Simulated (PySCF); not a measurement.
**One shape, several levels: C6H9N (2,5-dimethylpyrrole)**

Aim: a comparison of 6 runs (BLYP/6-31G*, M06-L/6-31G*, PBE/6-31G*, SVWN5/6-31G*, TPSS/6-31G*, r2SCAN/6-31G*) of C6H9N (2,5-dimethylpyrrole). 

The results are computed with PySCF 2.14.0.

1 further run of the same task is left out (set aside as unsound or not needed).

### Step 1. The system as given

The species is C6H9N (16 atoms), meant as a singlet with charge 0. SMILES: `Cc1ccc(C)[nH]1`. Geometry: relaxed at PBE0-D4/def2-TZVP.

Bond lengths: C1–C2 1.484 Å, C2–C3 1.371 Å, C3–C4 1.420 Å, C4–C5 1.371 Å, C5–C6 1.484 Å, C2–N7 1.370 Å, C5–N7 1.370 Å, C1–H8 1.095 Å, C1–H9 1.090 Å, C1–H10 1.095 Å, C3–H11 1.079 Å, C4–H12 1.079 Å, C6–H13 1.095 Å, C6–H14 1.090 Å, C6–H15 1.095 Å, N7–H16 1.004 Å. Some angles: C1–C2–C3 131.2°, C1–C2–N7 122.0°, C3–C2–N7 106.8°, C2–C3–C4 107.8°, C3–C4–C5 107.8°, C4–C5–C6 131.2°, C4–C5–N7 106.8°, C6–C5–N7 122.0°, C2–N7–C5 110.9°, C2–C1–H8 112.1°.

### Step 2. The energy at BLYP/6-31G(d) (spherical functions) (run 1)

Contents of mol.xyz:

```xyz
16
C6H9N
C      1.373430    -0.225360     2.126740
C      0.715360    -0.349780     0.802650
C      0.850600    -1.286930    -0.188560
C     -0.020630    -0.924170    -1.249300
C     -0.669040     0.226600    -0.882820
C     -1.681600     1.046650    -1.592750
N     -0.209850     0.559540     0.363710
H      0.651700    -0.253470     2.950000
H      2.069190    -1.051960     2.270600
H      1.942630     0.705800     2.218280
H      1.507880    -2.142310    -0.151800
H     -0.160260    -1.447730    -2.182800
H     -1.332900     2.069590    -1.770060
H     -1.901130     0.600910    -2.562900
H     -2.623370     1.110430    -1.037370
H     -0.512010     1.362190     0.886370
```

Contents of run.py:

```python
from pyscf import gto, dft

molecule = gto.M(
    atom='mol.xyz',
    charge=0,
    verbose=3,
    basis='6-31g*',
    max_memory=1860,
)

mf = dft.RKS(molecule)
mf.xc = 'blyp'
mf.grids.level = 5
mf.conv_tol = 1e-10
mf.kernel()
if not mf.converged:
    mf = mf.newton().run(mf.mo_coeff, mf.mo_occ)

e_tot = mf.e_tot
print('Final energy', e_tot)
```

The run is started by

```bash
OMP_NUM_THREADS=1 python run.py
```

Log:

```text
converged SCF energy = -288.646882907743
Final energy -288.6468829077434
```

Wall time 46 s (1 thread of Intel Xeon at 2.70GHz, shared host); peak memory 0.66 GiB.

### Step 3. The energy at M06-L/6-31G(d) (spherical functions) (run 2)

Contents of calc.py:

```python
# 2,5-dimethylpyrrole
from pyscf import gto, dft

system = gto.Mole()
system.atom = '''
C      2.595407    -0.425869     4.018956
C      1.351834    -0.660988     1.516789
C      1.607401    -2.431945    -0.356327
C     -0.038985    -1.746428    -2.360835
C     -1.264302     0.428212    -1.668288
C     -3.177763     1.977882    -3.009861
N     -0.396559     1.057377     0.687312
H      1.231535    -0.478989     5.574692
H      3.910202    -1.987916     4.290812
H      3.671039     1.333769     4.191942
H      2.849480    -4.048379    -0.286860
H     -0.302848    -2.735813    -4.124894
H     -2.518816     3.910958    -3.344929
H     -3.592615     1.135555    -4.843179
H     -4.957451     2.098409    -1.960345
H     -0.967559     2.574166     1.674997
'''
system.max_memory = 1860
system.basis = '6-31g*'
system.verbose = 4
system.unit = 'bohr'
system.build()

mf = dft.RKS(system, xc='m06-l')
mf.grids.level = 5
mf.conv_tol = 1e-10
mf.kernel()
if not mf.converged:
    mf = mf.newton().run(mf.mo_coeff, mf.mo_occ)

e_final = mf.e_tot
print('E = %.10f Eh' % e_final)
```

The run is started by

```bash
OMP_NUM_THREADS=1 python calc.py
```

Log:

```text
PySCF version 2.14.0

[... 86 lines left out ...]
converged SCF energy = -288.75686960502
E = -288.7568696050 Eh
```

Wall time 82 s (1 thread of Intel Xeon at 2.70GHz, shared host); peak memory 0.72 GiB.

### Step 4. A single-point energy at PBE/6-31G(d) (spherical functions) (run 3)

Contents of geometry.xyz:

```xyz
16

C      1.373430    -0.225360     2.126740
C      0.715360    -0.349780     0.802650
C      0.850600    -1.286930    -0.188560
C     -0.020630    -0.924170    -1.249300
C     -0.669040     0.226600    -0.882820
C     -1.681600     1.046650    -1.592750
N     -0.209850     0.559540     0.363710
H      0.651700    -0.253470     2.950000
H      2.069190    -1.051960     2.270600
H      1.942630     0.705800     2.218280
H      1.507880    -2.142310    -0.151800
H     -0.160260    -1.447730    -2.182800
H     -1.332900     2.069590    -1.770060
H     -1.901130     0.600910    -2.562900
H     -2.623370     1.110430    -1.037370
H     -0.512010     1.362190     0.886370
```

Contents of input.py:

```python
from pyscf import gto, dft

molecule = gto.Mole()
molecule.atom = 'geometry.xyz'
molecule.max_memory = 1860
molecule.verbose = 4
molecule.spin = 0
molecule.basis = '6-31g*'
molecule.charge = 0
molecule.build()

mf = dft.RKS(molecule)
mf.xc = 'pbe'
mf.conv_tol = 1e-10
mf.grids.level = 5
mf.kernel()
if not mf.converged:
    mf = mf.newton().run(mf.mo_coeff, mf.mo_occ)

etot = mf.e_tot
print('E(%s) = %.9f' % ('PBE', etot))
```

The run is started by

```bash
OMP_NUM_THREADS=1 python input.py
```

Log:

```text
PySCF version 2.14.0

[... 89 lines left out ...]
converged SCF energy = -288.416411171506
E(PBE) = -288.416411172
```

It took 46 s on 1 thread of Intel Xeon at 2.70GHz, shared host; peak memory 0.65 GiB.

Runs 4 to 5 aren't shown in full; the table further down has their settings and results.

### Step 5. The energy at r2SCAN/6-31G(d) (spherical functions) (run 6)

Contents of run.py:

```python
from pyscf import gto, dft

mol = gto.M(
    atom='''
C      1.373430    -0.225360     2.126740
C      0.715360    -0.349780     0.802650
C      0.850600    -1.286930    -0.188560
C     -0.020630    -0.924170    -1.249300
C     -0.669040     0.226600    -0.882820
C     -1.681600     1.046650    -1.592750
N     -0.209850     0.559540     0.363710
H      0.651700    -0.253470     2.950000
H      2.069190    -1.051960     2.270600
H      1.942630     0.705800     2.218280
H      1.507880    -2.142310    -0.151800
H     -0.160260    -1.447730    -2.182800
H     -1.332900     2.069590    -1.770060
H     -1.901130     0.600910    -2.562900
H     -2.623370     1.110430    -1.037370
H     -0.512010     1.362190     0.886370
''',
    max_memory=1860,
    verbose=3,
    basis='6-31g*',
    spin=0,
    charge=0,
)

ks = dft.RKS(mol, xc='r2scan')
ks.grids.level = 5
ks.conv_tol = 1e-10
ks.kernel()
if not ks.converged:
    ks = ks.newton().run(ks.mo_coeff, ks.mo_occ)

e_tot = ks.e_tot
print(f'total energy: {e_tot:.8f} hartree')
```

The run is started by

```bash
OMP_NUM_THREADS=1 python run.py
```

Log:

```text
converged SCF energy = -288.621117098324
total energy: -288.62111710 hartree
```

Wall time 83 s (1 thread of Intel Xeon at 2.70GHz, shared host); peak memory 0.71 GiB.

### Step 6. The series

```csv
run,level,energy (Eh),dipole moment (D),HOMO energy (eV),LUMO energy (eV),wall time
1,BLYP/6-31G* (spherical functions),-288.646883,1.95,-4.00,0.86,46 s
2,M06-L/6-31G* (spherical functions),-288.756870,1.99,-4.40,0.82,82 s
3,PBE/6-31G* (spherical functions),-288.416411,1.99,-4.21,0.69,46 s
4,SVWN5/6-31G* (spherical functions),-286.171776,2.04,-4.33,0.54,26 s
5,TPSS/6-31G* (spherical functions),-288.851455,1.95,-4.24,0.82,87 s
6,r2SCAN/6-31G* (spherical functions),-288.621117,2.00,-4.41,0.84,83 s
```

### Step 7. Summary of results

| quantity | value |
| --- | --- |
| run 6: total energy | -288.62112 Eh |
| run 6: dipole moment | 2.00 D |
| run 6: HOMO energy | -4.41 eV |
| run 6: LUMO energy | 0.84 eV |
| run 6: HOMO–LUMO gap | 5.24 eV |

In words: The dipole moment (its size) runs from 1.95 D (TPSS/6-31G*) to 2.04 D (SVWN5/6-31G*). The HOMO–LUMO gap runs from 4.85 eV (BLYP/6-31G*) to 5.24 eV (r2SCAN/6-31G*). Totals of different functionals can't be ranked against each other. All runs together took 6.1 min, the longest 87 s.
